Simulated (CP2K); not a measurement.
**SiCF5 (SMILES F[Si](F)C(F)(F)F): MNDO**

Aim: the vertical electron affinity of SiCF5 at MNDO, from 2 runs. 

The results are computed with CP2K 2026.2.

5 further runs of the same task are left out: 1 that didn't finish, 4 set aside as unsound or not needed.

## Step 1: Starting point

SiCF5 has 7 atoms, charge 0, and is taken as a doublet. As SMILES, `F[Si](F)C(F)(F)F`. The coordinates come from a GFN2-xTB relaxation.

Bond lengths: F1–Si2 1.598 Å, Si2–F3 1.598 Å, Si2–C4 1.968 Å, C4–F5 1.340 Å, C4–F6 1.338 Å, C4–F7 1.338 Å. Angles: F1–Si2–F3 100.7°, F1–Si2–C4 104.8°, F3–Si2–C4 104.7°, Si2–C4–F5 110.4°, Si2–C4–F6 112.7°, Si2–C4–F7 112.6°, F5–C4–F6 106.9°, F5–C4–F7 106.9°, F6–C4–F7 106.9°.

## Step 2: A single-point energy at MNDO

File molecule.xyz:

```xyz
7

F      1.340400    -0.712530     1.516980
Si     0.017490    -1.047380     0.686280
F      0.610580    -2.008670    -0.443750
C     -0.418850     0.623600    -0.256350
F      0.649010     1.072260    -0.929370
F     -0.794370     1.603010     0.574290
F     -1.404250     0.469710    -1.148080
```

File gas.inp:

```
&GLOBAL
  PROJECT_NAME gas
  RUN_TYPE ENERGY
  PRINT_LEVEL MEDIUM
&END GLOBAL
&FORCE_EVAL
  METHOD QS
  &DFT
    CHARGE 0
    MULTIPLICITY 2
    LSD T
    &QS
      METHOD MNDO
      EPS_DEFAULT 1.0E-10
      &SE
        &COULOMB
          CUTOFF [angstrom] 50
          RC_RANGE [angstrom] 0
        &END COULOMB
        &EXCHANGE
          CUTOFF [angstrom] 50
          RC_RANGE [angstrom] 0
        &END EXCHANGE
      &END SE
    &END QS
    # cluster boundary conditions
    &POISSON
      PERIODIC NONE
      POISSON_SOLVER ANALYTIC
    &END POISSON
    &SCF
      SCF_GUESS ATOMIC
      EPS_SCF 1.0E-07
      MAX_SCF 50
      &OT ON
        MINIMIZER DIIS
        PRECONDITIONER FULL_ALL
      &END OT
      &OUTER_SCF
        EPS_SCF 1.0E-07
        MAX_SCF 5
      &END OUTER_SCF
    &END SCF
    &PRINT
      &MOMENTS
        PERIODIC F
        REFERENCE COM
        MAX_MOMENT 1
      &END MOMENTS
      &MO_CUBES
        NLUMO 5
        NHOMO -1
        WRITE_CUBE F
      &END MO_CUBES
      &HIRSHFELD OFF
      &END HIRSHFELD
    &END PRINT
  &END DFT
  # atoms, cell and kinds
  &SUBSYS
    &CELL
      ABC [angstrom] 18.7 19.6 18.7
      PERIODIC NONE
    &END CELL
    &TOPOLOGY
      COORD_FILE_NAME molecule.xyz
      COORD_FILE_FORMAT XYZ
      &CENTER_COORDINATES
      &END CENTER_COORDINATES
    &END TOPOLOGY
  &END SUBSYS
&END FORCE_EVAL
```

On the command line:

```console
$ OMP_NUM_THREADS=1 cp2k.psmp -i gas.inp -o gas.out
```

What it wrote:

```text
CP2K| version string:                                       CP2K version 2026.2
[...]
 GLOBAL| Method name                                                        CP2K
[...]
 GLOBAL| Run type                                                         ENERGY
[...]
                             - Atoms:                                          7
[...]
                             - Spherical basis functions:                     28
[...]
 Number of electrons:                                                         22
[...]
     1 OT DIIS     0.15E+00    0.0     0.15701514       -90.0419906475 -9.00E+01
[...]
     9 OT DIIS     0.15E+00    0.0     0.00000009       -96.1592168470 -6.69E-11
  *** SCF run converged in     9 steps ***
  Core-core repulsion energy [eV]:                           4331.95043880052981
  Core Hamiltonian energy [eV]:                             -4466.59936783981902
  Two-electron integral energy [eV]:                        -4963.95286386277803
  Electronic energy [eV]:                                   -6948.57579977120804
  Total energy [eV]:                                        -2616.62536097067823
  Atomic reference energy [eV]:                              2602.96539839335355
  Heat of formation [kcal/mol]:                              -315.00624535423543
[...]
 SE_DIPOLE| Moment [Debye]          2.01412476       2.86639145      -2.64648707
 SE_DIPOLE| Derivative [a.u.]       0.00000000       0.00000000       0.00000000
 *** WARNING in qs_scf_post_se.F:140 :: Printing of MO cube files not ***
 *** implemented for Semi-Empirical method.                           ***
 ENERGY| Total FORCE_EVAL ( QS ) energy [hartree]            -96.159216847041392
[...]
```

Run time: 1.8 s. Hardware: 1 thread of Intel Xeon 6975P-C (Granite Rapids), shared host; peak memory 0.18 GiB.

## Step 3: The singlet anion, same level

molecule.xyz is that of step 2.

File molecule.inp:

```
&GLOBAL
    PROJECT_NAME molecule
    RUN_TYPE ENERGY
    PRINT_LEVEL MEDIUM
&END

&FORCE_EVAL
    METHOD QUICKSTEP
    &DFT
        CHARGE -1
        ! Quickstep
        &QS
            METHOD MNDO
            EPS_DEFAULT 1.0E-10
            &SE
                &COULOMB
                    CUTOFF [angstrom] 50
                    RC_RANGE [angstrom] 0
                &END
                &EXCHANGE
                    CUTOFF [angstrom] 50
                    RC_RANGE [angstrom] 0
                &END
            &END
        &END
        ! cluster boundary conditions
        &POISSON
            PERIODIC NONE
            POISSON_SOLVER ANALYTIC
        &END
        &SCF
            SCF_GUESS ATOMIC
            EPS_SCF 1.0E-07
            MAX_SCF 150
            ADDED_MOS 4
            &DIAGONALIZATION
                ALGORITHM STANDARD
            &END
            &MIXING
                METHOD DIRECT_P_MIXING
                ALPHA 0.4
            &END
        &END
        &PRINT
            &MOMENTS
                PERIODIC F
                REFERENCE COM
                MAX_MOMENT 1
            &END
            &MO ON
                ENERGIES T
                OCCUPATION_NUMBERS T
                NDIGITS 6
                &EACH
                    QS_SCF 0
                &END
                ADD_LAST NUMERIC
            &END
            &HIRSHFELD OFF
            &END
        &END
    &END
    ! structure
    &SUBSYS
        ! vacuum box
        &CELL
            ABC 18.7 19.6 18.7
            PERIODIC NONE
        &END
        &TOPOLOGY
            COORD_FILE_NAME molecule.xyz
            COORD_FILE_FORMAT XYZ
            &CENTER_COORDINATES
            &END
        &END
    &END
&END
```

On the command line:

```console
$ OMP_NUM_THREADS=1 cp2k.psmp molecule.inp > molecule.out
```

What it wrote:

```text
CP2K| version string:                                       CP2K version 2026.2
[...]
 GLOBAL| Method name                                                        CP2K
[...]
 GLOBAL| Run type                                                         ENERGY
[...]
                             - Atoms:                                          7
[...]
                             - Spherical basis functions:                     28
[...]
 Number of electrons:                                                         44
[...]
     1 P_Mix/Diag. 0.40E+00    0.0     0.59943231       -90.3337211765 -9.03E+01
[...]
    21 DIIS/Diag.  0.10E-07    0.0     0.00000005       -96.2476502424 -5.68E-14
  *** SCF run converged in    21 steps ***
  Core-core repulsion energy [eV]:                           4331.95043880052981
  Core Hamiltonian energy [eV]:                             -4512.76332604458275
  Two-electron integral energy [eV]:                        -4876.43773758800762
  Electronic energy [eV]:                                   -6950.98219483858702
  Total energy [eV]:                                        -2619.03175603805721
  Atomic reference energy [eV]:                              2602.96539839335355
  Heat of formation [kcal/mol]:                              -370.49903830465297
[...]
 SE_DIPOLE| Moment [Debye]          0.15379975      -1.40431225       0.87117757
 SE_DIPOLE| Derivative [a.u.]       0.00000000       0.00000000       0.00000000
 ENERGY| Total FORCE_EVAL ( QS ) energy [hartree]            -96.247650242419738
[...]
```

Wall time 0.95 s (1 thread of Intel Xeon 6975P-C (Granite Rapids), shared host); peak memory 0.19 GiB.

## Step 4: What came out

Level: MNDO.

| quantity | value |
| --- | --- |
| doublet SiCF5: total energy | -96.15922 Eh |
| doublet SiCF5: dipole moment | 4.39 D |
| doublet SiCF5: heat of formation | -315.0 kcal/mol |
| singlet anion: total energy | -96.24765 Eh |
| singlet anion: HOMO energy | -2.52 eV |
| singlet anion: LUMO energy | 6.88 eV |
| singlet anion: HOMO–LUMO gap | 9.40 eV |
| singlet anion: heat of formation | -370.5 kcal/mol |
| vertical electron affinity (to the singlet anion) | 2.406 eV |

At fixed nuclei the extra electron is bound by 2.41 eV (55 kcal/mol). A minimal valence basis can't be trusted even for the sign of an electron affinity.
